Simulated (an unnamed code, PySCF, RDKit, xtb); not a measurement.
# Solving CH4OSb, step by step

Only the formula CH4OSb is given (odd number of electrons). Aim: find the structure of lowest free energy at 298.15 K, then its properties.

Plan: many cheap relaxations first (GFN2-xTB), then density-functional screening, relaxation at PBE-D3(BJ)/def2-SVP, vibrations and a final energy. The numbers are computed, not measured.

3 further runs of the same task are left out: 3 set aside as unsound or not needed.

## 1. Drawing up candidates

A program enumerates the bonding patterns with one Lewis structure each (two rings at most, one unusual centre or charged pair), with their diastereomers. O–O, O–halogen and N–halogen bonds and N–N–N chains are not drawn. That gives 11 candidates.

| label | SMILES | spin |
| --- | --- | --- |
| c270 | [CH2]1[O][SbH2]1 | doublet |
| c334 | [CH2][SbH][OH] | doublet |
| c405 | O[CH][SbH2] | doublet |
| c419 | C[O][SbH] | doublet |
| c508 | [O][CH2][SbH2] | doublet |
| c658 | [CH2][O][SbH2] | doublet |
| c700 | O[CH2][SbH] | doublet |
| c707 | [CH3][SbH][O] | doublet |
| c742 | O=[CH][SbH3] | doublet |
| c763 | [CH3][Sb][OH] | doublet |
| c915 | [CH2][SbH2+][O-] | doublet |

Candidates are built by distance geometry, with a force field where one applies, in up to four conformers (letters a to d). 10 starts with atoms placed at random are added, to find patterns that the rules miss.

## 2. First filter: tight binding

All 21 starts are relaxed the same way. One of them, c335 (atoms placed at random), in full:

Contents of start.xyz:

```xyz
7
c335
C     -0.651590    -0.294410     1.635300
O     -0.212090    -1.230600     0.878040
Sb     0.526280     1.203420    -0.467430
H     -0.775030     0.755980     1.470210
H     -1.248810     0.218920    -0.257150
H      1.541220    -0.006390    -1.723360
H     -0.291460     1.594540    -1.657010
```

The run is started by

```
xtb start.xyz --gfn 2 --opt --uhf 1
```

The program printed, cut to the lines that bear on the results:

```text
* xtb version 6.7.1
[...]
          :  # basis functions                  22          :
[...]
          :  # electrons                        19          :
[...]
          :  Hamiltonian                  GFN2-xTB          :
[...]
          :  net charge                          0          :
          :  unpaired electrons                  1          :
[...]
   *** convergence criteria satisfied after 12 iterations ***
[...]
   *** GEOMETRY OPTIMIZATION CONVERGED AFTER 32 ITERATIONS ***
[...]
   *** convergence criteria satisfied after 3 iterations ***
[...]
         ::                     SUMMARY                     ::
         :::::::::::::::::::::::::::::::::::::::::::::::::::::
         :: total energy             -10.314888218320 Eh    ::
         :: gradient norm              0.000606522657 Eh/a0 ::
         :: HOMO-LUMO gap              1.434960862813 eV    ::
         ::.................................................::
         :: SCC energy               -10.384620653157 Eh    ::
         :: -> isotropic ES            0.014055297605 Eh    ::
         :: -> anisotropic ES          0.001576818357 Eh    ::
         :: -> anisotropic XC          0.003774407393 Eh    ::
         :: -> dispersion             -0.003330723690 Eh    ::
         :: repulsion energy           0.069732434837 Eh    ::
         :: add. restraining           0.000000000000 Eh    ::
         :: total charge              -0.000000000000 e     ::
         :::::::::::::::::::::::::::::::::::::::::::::::::::::
[...]
        10        1.0000           -0.3411853              -9.2841 (HOMO)
        11                         -0.2884515              -7.8492 (LUMO)
[...]
     #   Z          covCN         q      C6AA      α(0)
     1   6          1.778     0.090    28.974     8.701
     2   8          1.052    -0.160    17.356     5.590
     3  51          3.023     0.213   368.457    36.543
     4   1          0.923     0.080     1.977     2.199
     5   1          0.944    -0.080     4.894     3.459
     6   1          0.945    -0.065     4.480     3.309
     7   1          0.938    -0.078     4.840     3.440
[...]
     #   Z sym  total        # sym  WBO       # sym  WBO       # sym  WBO
 ---------------------------------------------------------------------------
     1   6      3.234 --     2      2.168     4      0.930     3      0.119
     2   8      2.462 --     1      2.168     3      0.235
     3  51      3.112 --     5      0.927     6      0.925     7      0.890
                             2      0.235     1      0.119
     4   1      0.982 --     1      0.930
     5   1      0.994 --     3      0.927
     6   1      0.996 --     3      0.925
     7   1      0.958 --     3      0.890
 ---------------------------------------------------------------------------
[...]
molecular dipole:
                 x           y           z       tot (Debye)
 q only:       -0.143       0.211       0.850
   full:       -0.187       0.518       0.729       2.322
molecular quadrupole (traceless):
[...]
          | TOTAL ENERGY              -10.314888218320 Eh   |
          | GRADIENT NORM               0.000606522657 Eh/α |
          | HOMO-LUMO GAP               1.434960862813 eV   |
           -------------------------------------------------
[...]
```

## 3. Distinct minima at GFN2-xTB

21 of the 21 relaxations converged; 3 ended on a minimum already found. 18 distinct structures remain:

| label | start | SMILES after | spin | energy (kcal/mol) | note |
| --- | --- | --- | --- | --- | --- |
| c287 | random and drawn | [CH3][Sb][OH] | doublet | 0.0 |  |
| c536 | random | [CH3][Sb][OH] | doublet | 0.2 |  |
| c419a | drawn | C[O][SbH] | doublet | 6.3 |  |
| c934 | random | O[CH2][SbH] | doublet | 27.8 |  |
| c700a | drawn | O[CH2][SbH] | doublet | 28.9 |  |
| c707a | drawn | [CH3][SbH][O] ‡ | doublet | 39.9 |  |
| c658a | drawn | [CH2][O][SbH2] ‡ | doublet | 42.9 |  |
| c508a | drawn and random | [CH2][O].[SbH2] ‡ | doublet | 49.5 | fell apart |
| c270a | drawn | [CH2][O].[SbH2] ‡ | doublet | 49.7 | fell apart |
| c462 | random | [CH2][SbH][OH] | doublet | 51.3 |  |
| c317 | random and drawn | [CH2][SbH][OH] | doublet | 52.8 |  |
| c405a | drawn | O[CH][SbH2] | doublet | 66.5 |  |
| c742a | drawn | O=[CH][SbH3] | doublet | 84.0 |  |
| c335 | random | [CH][O].[SbH3] ‡ | doublet | 86.2 | fell apart |
| c915a | drawn | [CH2][SbH2][O] ‡ | doublet | 89.7 |  |
| c423 | random | O.[CH][SbH] | doublet | 100.1 | fell apart |
| c491 | random | O[C][SbH].[H][H] | doublet | 102.9 | fell apart |
| c887 | random | [CH][SbH2][OH] | doublet | 110.2 |  |

‡ marks the bonded skeleton alone, with all bonds drawn single: no Lewis structure was assigned that passes a check against the bond lengths.

GFN2-xTB has no spin polarisation, so it can't rank spin states and is rough for open shells.

## 4. Second filter: single points

A choice of the minima (the low ones first, few conformers of a pattern, up to a cap) and the lowest that fell apart get a single point at r2SCAN-D4/def2-SVP on the tight-binding geometry, and one at HF/STO-3G for comparison. The first, c287:

Contents of input.yaml:

```yaml
crystal:
  periodic: [false, false, false]
  atoms:
    - {symbol: C, position_ang: [1.503372, 0.154355, 0.184974]}
    - {symbol: O, position_ang: [-1.309325, 0.317781, -0.969631]}
    - {symbol: Sb, position_ang: [0.006558, 1.672731, -0.320555]}
    - {symbol: H, position_ang: [1.102546, -0.519599, 0.934618]}
    - {symbol: H, position_ang: [1.765967, -0.408881, -0.704065]}
    - {symbol: H, position_ang: [2.389993, 0.636142, 0.576721]}
    - {symbol: H, position_ang: [-0.986051, -0.575919, -0.870662]}
basis:
  gaussian: {orbitals: def2-SVP}
magnetization: {spin_polarized: true, initial_magnetization: 1}
hamiltonian: {xc: r2scan, dispersion: d4}
scf: {lower_state_search: off}
```

The run is started by

```
dft run input.yaml --threads 1 --pin off --max-ram 2610MiB --events-out events.jsonl --progress --plain --runs-dir runs
```

The program printed, cut to the lines that bear on the results:

```text
Warning: RAYON_NUM_THREADS=1 ignored (pool sized by the plan → 1); use --threads N
Functional definition: r2SCAN
  name "r2SCAN"
[...]
849 factors; their error is unknown
[...]
mean field -9684.69921472 eV, -355.9061316162 hartree, gradient 5.1e-6 eV, S^2 0.754476; 0 other end points of the search recorded, 0 dependent functions left out
reference -9684.69922492 eV, -355.9061319909 hartree; 21, 20 occupied and 53, 54 virtual orbitals, 849 factors
Total energy: -9684.72645083 eV, -355.9071325248 hartree
Checks for a lower state left out: stability, starts, cluster_reference, orbital_swaps, neighbouring_geometries, increment
```

Wall time 3.9 s (1 thread of Arm Neoverse V1, shared host).

Relative energies in kcal/mol, each column from its lowest structure that stays in one piece:

| label | SMILES | spin | GFN2-xTB | HF/STO-3G | r2SCAN-D4/def2-SVP |
| --- | --- | --- | --- | --- | --- |
| c536 | [CH3][Sb][OH] | doublet | 0.2 | 0.0 | 0.0 |
| c287 | [CH3][Sb][OH] | doublet | 0.0 | 1.9 | 1.1 |
| c419a | C[O][SbH] | doublet | 6.3 | 10.5 | 14.1 |
| c934 | O[CH2][SbH] | doublet | 27.8 | 16.0 | 21.6 |
| c700a | O[CH2][SbH] | doublet | 28.9 | 15.3 | 22.4 |
| c508a | [CH2][O].[SbH2] ‡ | doublet | 49.5 | 48.2 | 41.0 |

‡ marks the bonded skeleton alone, with all bonds drawn single: no Lewis structure was assigned that passes a check against the bond lengths.

## 5. Refinement at PBE-D3(BJ)/def2-SVP

3 candidates are relaxed at PBE-D3(BJ)/def2-SVP (chosen among the lowest in one piece). The first, c536:

Contents of input.yaml:

```yaml
crystal:
  periodic: [false, false, false]
  atoms:
    - symbol: C
      position_ang: [-0.616944, 0.283662, 1.157806]
    - symbol: O
      position_ang: [-0.046912, -1.512592, -1.079151]
    - symbol: Sb
      position_ang: [-1.689216, -0.476088, -0.570709]
    - symbol: H
      position_ang: [0.121842, 1.009215, 0.839667]
    - symbol: H
      position_ang: [-0.115622, -0.548704, 1.634332]
    - symbol: H
      position_ang: [-1.309166, 0.747365, 1.850100]
    - symbol: H
      position_ang: [-0.147183, -1.998078, -1.894566]
basis:
  gaussian:
    orbitals: def2-SVP
magnetization:
  spin_polarized: true
  initial_magnetization: 1
hamiltonian:
  xc: {name: PBE}
  dispersion: d3bj
relax:
  f_tol: 0.003
```

The run is started by

```
dft run input.yaml --threads 1 --pin off --max-ram 2610MiB --events-out events.jsonl --progress --plain --runs-dir runs
```

The program printed, cut to the lines that bear on the results:

```text
Warning: RAYON_NUM_THREADS=1 ignored (pool sized by the plan → 1); use --threads N
[...]
Functional definition: PBE
  name "PBE"
[...]
849 factors; their error is unknown
[...]
mean field -9680.05940735 eV, -355.7356218401 hartree, gradient 4.9e-5 eV, S^2 0.751931; 0 other end points of the search recorded, 0 dependent functions left out
[...]
reference -9680.05943799 eV, -355.7356229662 hartree; 21, 20 occupied and 53, 54 virtual orbitals, 849 factors
relax step   1: F+E_penalty+E_count = -9680.18150171 eV  Δ(F+E_penalty+E_count) = +0.000e0 eV  max|allowed force component| = 9.874e-1 eV/Å  Δτ_max = 0.0000 Å  (28 SCF iters, accepted)
[...]
relax step  10: F+E_penalty+E_count = -9680.24056217 eV  Δ(F+E_penalty+E_count) = -2.681e-4 eV  max|allowed force component| = 4.386e-2 eV/Å  Δτ_max = 0.0552 Å  (29 SCF iters, accepted)
[...]
mean field -9680.12125964 eV, -355.7378948700 hartree, gradient 2.1e-5 eV, S^2 0.751958; 1 other end points of the search recorded, 0 dependent functions left out
[...]
reference -9680.12129119 eV, -355.7378960295 hartree; 21, 20 occupied and 53, 54 virtual orbitals, 849 factors
Total energy: -9680.24265772 eV, -355.7423561670 hartree
Atom 0 at    -0.588431     0.353941     1.131134 Å, force     0.000144    -0.000229    -0.000174 eV/Å
Atom 1 at    -0.170597    -1.752634    -0.933443 Å, force    -0.000269     0.000689     0.000377 eV/Å
Atom 2 at    -1.399534    -0.130195    -0.840496 Å, force     0.000390    -0.000412     0.000016 eV/Å
Atom 3 at    -0.091901     1.343374     1.128552 Å, force    -0.000149    -0.000176    -0.000016 eV/Å
Atom 4 at     0.155415    -0.441866     1.332446 Å, force    -0.000090     0.000220     0.000168 eV/Å
Atom 5 at    -1.379479     0.336619     1.905384 Å, force     0.000131    -0.000029    -0.000158 eV/Å
Atom 6 at    -0.328673    -2.204459    -1.786099 Å, force    -0.000158    -0.000064    -0.000214 eV/Å
Dipole moment:    -0.163392     0.108206    -0.128586 e Å
```

Run time: 2 min. Hardware: 1 thread of Arm Neoverse V1, shared host.

Energy change by step (eV): 0.0000, -0.0522, -0.0518, -0.0583, -0.0584, -0.0584, -0.0585, -0.0586, -0.0588, -0.0591, -0.0573, -0.0564, -0.0593, -0.0596, -0.0592, -0.0598, -0.0597, -0.0601, -0.0601, -0.0602, -0.0604, -0.0606, -0.0608, -0.0572, -0.0602, -0.0608, -0.0609, -0.0597, -0.0584, -0.0609.

After the run. Bond lengths: C1–Sb3 2.186 Å, O2–Sb3 2.037 Å, C1–H4 1.107 Å, C1–H5 1.108 Å, C1–H6 1.107 Å, O2–H7 0.978 Å. Angles: C1–Sb3–O2 89.6°, Sb3–C1–H4 111.2°, Sb3–C1–H5 104.7°, Sb3–C1–H6 111.2°, Sb3–O2–H7 108.1°, H4–C1–H5 110.0°, H4–C1–H6 109.6°, H5–C1–H6 110.0°.

## 6. The relaxed candidates

| label | spin | r2SCAN-D4/def2-SVP (kcal/mol) | PBE-D3(BJ)/def2-SVP, relaxed (kcal/mol) | time |
| --- | --- | --- | --- | --- |
| c536 | doublet | 0.0 | 0.0 | 2 min |
| c287 | doublet | 1.1 | 0.8 | 22 s |
| c419a | doublet | 14.1 | 13.2 | 49 s |

c536: Bond lengths: C1–Sb3 2.186 Å, O2–Sb3 2.037 Å, C1–H4 1.107 Å, C1–H5 1.108 Å, C1–H6 1.107 Å, O2–H7 0.978 Å. Angles: C1–Sb3–O2 89.6°, Sb3–C1–H4 111.2°, Sb3–C1–H5 104.7°, Sb3–C1–H6 111.2°, Sb3–O2–H7 108.1°, H4–C1–H5 110.0°, H4–C1–H6 109.6°, H5–C1–H6 110.0°.

c287: Bond lengths: C1–Sb3 2.201 Å, O2–Sb3 2.032 Å, C1–H4 1.108 Å, C1–H5 1.109 Å, C1–H6 1.108 Å, O2–H7 0.978 Å. Angles: C1–Sb3–O2 95.1°, Sb3–C1–H4 110.2°, Sb3–C1–H5 110.2°, Sb3–C1–H6 109.5°, Sb3–O2–H7 108.0°, H4–C1–H5 109.5°, H4–C1–H6 108.7°, H5–C1–H6 108.7°.

c419a: Bond lengths: C1–O2 1.411 Å, O2–Sb3 2.025 Å, C1–H4 1.112 Å, C1–H5 1.116 Å, C1–H6 1.116 Å, Sb3–H7 1.754 Å. Angles: C1–O2–Sb3 121.5°, O2–C1–H4 108.0°, O2–C1–H5 113.2°, O2–C1–H6 112.7°, O2–Sb3–H7 94.8°, H4–C1–H5 107.8°, H4–C1–H6 107.6°, H5–C1–H6 107.4°.

## 7. Are they minima? Harmonic frequencies

The lowest few in one piece go on as finalists. Harmonic vibrations at PBE-D3(BJ)/def2-SVP test each finalist and give the zero-point energy and the thermal terms. The first, c536:

Contents of input.yaml:

```yaml
crystal:
  periodic: [false, false, false]
  atoms:
    - {symbol: C, position_ang: [-0.588431, 0.353941, 1.131134]}
    - {symbol: O, position_ang: [-0.170597, -1.752634, -0.933443]}
    - {symbol: Sb, position_ang: [-1.399534, -0.130195, -0.840496]}
    - {symbol: H, position_ang: [-0.091901, 1.343374, 1.128552]}
    - {symbol: H, position_ang: [0.155415, -0.441866, 1.332446]}
    - {symbol: H, position_ang: [-1.379479, 0.336619, 1.905384]}
    - {symbol: H, position_ang: [-0.328673, -2.204459, -1.786099]}
basis:
  gaussian: {orbitals: def2-SVP}
magnetization: {spin_polarized: true, initial_magnetization: 1}
hamiltonian: {xc: {name: PBE}, dispersion: d3bj}
scf: {lower_state_search: "off"}
phonons: {}
```

The run is started by

```
dft run input.yaml --threads 1 --pin off --max-ram 2610MiB --events-out events.jsonl --progress --plain --runs-dir runs
```

The program printed, cut to the lines that bear on the results:

```text
Warning: RAYON_NUM_THREADS=1 ignored (pool sized by the plan → 1); use --threads N
[... 2 set-up lines as earlier in the session ...]
[...]
849 factors; their error is unknown
[...]
mean field -9680.12126537 eV, -355.7378950804 hartree, gradient 1.9e-6 eV, S^2 0.751958; 0 other end points of the search recorded, 0 dependent functions left out
[...]
reference -9680.12129712 eV, -355.7378962473 hartree; 21, 20 occupied and 53, 54 virtual orbitals, 849 factors
[...]
849 factors; their error is unknown
mean field -9680.12112577 eV, -355.7378899501 hartree, gradient 1.5e-6 eV, S^2 0.751960; 0 other end points of the search recorded, 0 dependent functions left out
[...]
reference -9680.12115751 eV, -355.7378911169 hartree; 21, 20 occupied and 53, 54 virtual orbitals, 849 factors
[...]
849 factors; their error is unknown
[...]
Total energy: -9680.24266364 eV, -355.7423563846 hartree
Atom 0 at    -0.588431     0.353941     1.131134 Å, force     0.000081    -0.000142    -0.000200 eV/Å
Atom 1 at    -0.170597    -1.752634    -0.933443 Å, force    -0.000448     0.000772     0.000176 eV/Å
Atom 2 at    -1.399534    -0.130195    -0.840496 Å, force     0.000683    -0.000605     0.000237 eV/Å
Atom 3 at    -0.091901     1.343374     1.128552 Å, force    -0.000162    -0.000176    -0.000018 eV/Å
Atom 4 at     0.155415    -0.441866     1.332446 Å, force    -0.000123     0.000278     0.000185 eV/Å
Atom 5 at    -1.379479     0.336619     1.905384 Å, force     0.000121    -0.000038    -0.000173 eV/Å
Atom 6 at    -0.328673    -2.204459    -1.786099 Å, force    -0.000153    -0.000089    -0.000209 eV/Å
Dipole moment:    -0.163393     0.108206    -0.128587 e Å
Vibrations: 36.11 185.59 273.36 497.19 567.39 707.35 719.47 878.58 1146.87 1374.17 1377.96 2981.62 3100.14 3105.99 3694.87 cm⁻¹, zero-point energy 1.279930 eV
Checks for a lower state left out: stability, starts, cluster_reference, orbital_swaps, neighbouring_geometries, increment
```

Run time: 74 s. Hardware: 1 thread of Arm Neoverse V1, shared host.

## 8. Thermal terms of the finalists

At 298.15 K and 1 atm, ideal gas, rigid rotor and harmonic oscillator:

| label | SMILES | spin | point group | lowest mode (cm⁻¹) | zero-point (kcal/mol) | G − E (kcal/mol) |
| --- | --- | --- | --- | --- | --- | --- |
| c536 | [CH3][Sb][OH] | doublet | Cs | 36 | 29.5 | 10.1 |
| c287 | [CH3][Sb][OH] | doublet | Cs | 94 | 29.3 | 10.2 |
| c419a | C[O][SbH] | doublet | C1 | 49 | 28.4 | 8.8 |

Chiral structures get −RT ln 2 for their mirror image.

## 9. Energies at the top level

Each finalist gets a single point at CCSD(T)/def2-SVP + MP2/def2-TZVPP - MP2/def2-SVP.

c536, CCSD(T)/def2-SVP:

input.yaml, as its differences from that of step 7:

```diff
@@ -1 +1,3 @@
+basis:
+  gaussian: {orbitals: def2-SVP}
 crystal:
@@ -10,7 +12,4 @@
     - {symbol: H, position_ang: [-0.328673, -2.204459, -1.786099]}
-basis:
-  gaussian: {orbitals: def2-SVP}
 magnetization: {spin_polarized: true, initial_magnetization: 1}
-hamiltonian: {xc: {name: PBE}, dispersion: d3bj}
-scf: {lower_state_search: "off"}
-phonons: {}
+correlation: {method: ccsd_t, frozen_orbitals: {Sb: 4, H: 0, C: 1, O: 1}}
+scf: {omitted_lower_state_checks: [cluster_reference]}
```

The run is started by

```
dft run input.yaml --threads 1 --pin off --max-ram 2610MiB --events-out events.jsonl --progress --plain --runs-dir runs
```

The program printed, cut to the lines that bear on the results:

```text
Warning: RAYON_NUM_THREADS=1 ignored (pool sized by the plan → 1); use --threads N
Functional definition: HF
  name "HF"
[...]
819 factors; integrals over basis functions are off by at most 1.3e-3 eV
[...]
mean field -9638.54536335 eV, -354.2100088623 hartree, gradient 8.1e-6 eV, S^2 0.764453; 0 other end points of the search recorded, 0 dependent functions left out
6 core orbitals not correlated: weight in the atoms' cores, before any rotation towards them, 1.000 or more for the frozen orbitals, at most 0.000 for the correlated occupied ones
reference -9638.54536335 eV, -354.2100088623 hartree; 15, 14 occupied and 53, 54 virtual orbitals, 819 factors
second order -11.98789655 eV of doubles, -0.00000000 eV of singles
cycle   1  -12.36439975 eV  change   -3.8e-1 eV  update   1.0e-1
[...]
cycle  11  -12.84129805 eV  change   -1.8e-5 eV  update   1.3e-5
perturbative correction -0.36532875 eV, -0.0134255840 hartree
Total energy: -9651.75199015 eV, -354.6953434455 hartree
Checks for a lower state left out: cluster_reference
```

Wall time 23 s (1 thread of Arm Neoverse V1, shared host).

## 10. c536 at MP2/def2-TZVPP

Contents of input.yaml:

```yaml
crystal:
  periodic: [false, false, false]
  atoms:
    - symbol: C
      position_ang: [-0.588431, 0.353941, 1.131134]
    - symbol: O
      position_ang: [-0.170597, -1.752634, -0.933443]
    - symbol: Sb
      position_ang: [-1.399534, -0.130195, -0.840496]
    - symbol: H
      position_ang: [-0.091901, 1.343374, 1.128552]
    - symbol: H
      position_ang: [0.155415, -0.441866, 1.332446]
    - symbol: H
      position_ang: [-1.379479, 0.336619, 1.905384]
    - symbol: H
      position_ang: [-0.328673, -2.204459, -1.786099]
basis:
  gaussian: {orbitals: def2-TZVPP}
correlation: {method: mp2, frozen_orbitals: {Sb: 4, H: 0, C: 1, O: 1}}
magnetization: {spin_polarized: true, initial_magnetization: 1}
```

The run is started by

```
dft run input.yaml --threads 1 --pin off --max-ram 2610MiB --events-out events.jsonl --progress --plain --runs-dir runs
```

The program printed:

```text
Warning: RAYON_NUM_THREADS=1 ignored (pool sized by the plan → 1); use --threads N
[... 2 set-up lines as earlier in the session ...]
  exchange = exact_x
  correlation = 0
1159 factors; integrals over basis functions are off by at most 1.2e-3 eV
mean field evaluation 1: about -9638.7096 eV, gradient 3.1e1 eV
mean field evaluation 2: about -9638.7146 eV, gradient 3.1e1 eV
mean field evaluation 4: about -9642.7713 eV, gradient 3.0e0 eV
mean field evaluation 8: about -9642.8572 eV, gradient 1.8e-1 eV
mean field evaluation 16: about -9640.6121 eV, gradient 2.7e0 eV
mean field -9642.85803754 eV, -354.3684967155 hartree, gradient 8.7e-6 eV, S^2 0.768713; 1 other end points of the search recorded, 0 dependent functions left out
6 core orbitals not correlated: weight in the atoms' cores, before any rotation towards them, 1.000 or more for the frozen orbitals, at most 0.000 for the correlated occupied ones
reference -9642.85803754 eV, -354.3684967155 hartree; 15, 14 occupied and 147, 148 virtual orbitals, 1159 factors
second order -20.58751880 eV of doubles, -0.00000000 eV of singles
Total energy: -9663.44555634 eV, -355.1250740768 hartree
```

Run time: 11 s. Hardware: 1 thread of Arm Neoverse V1, shared host.

(Continued in part 2 of 2.)
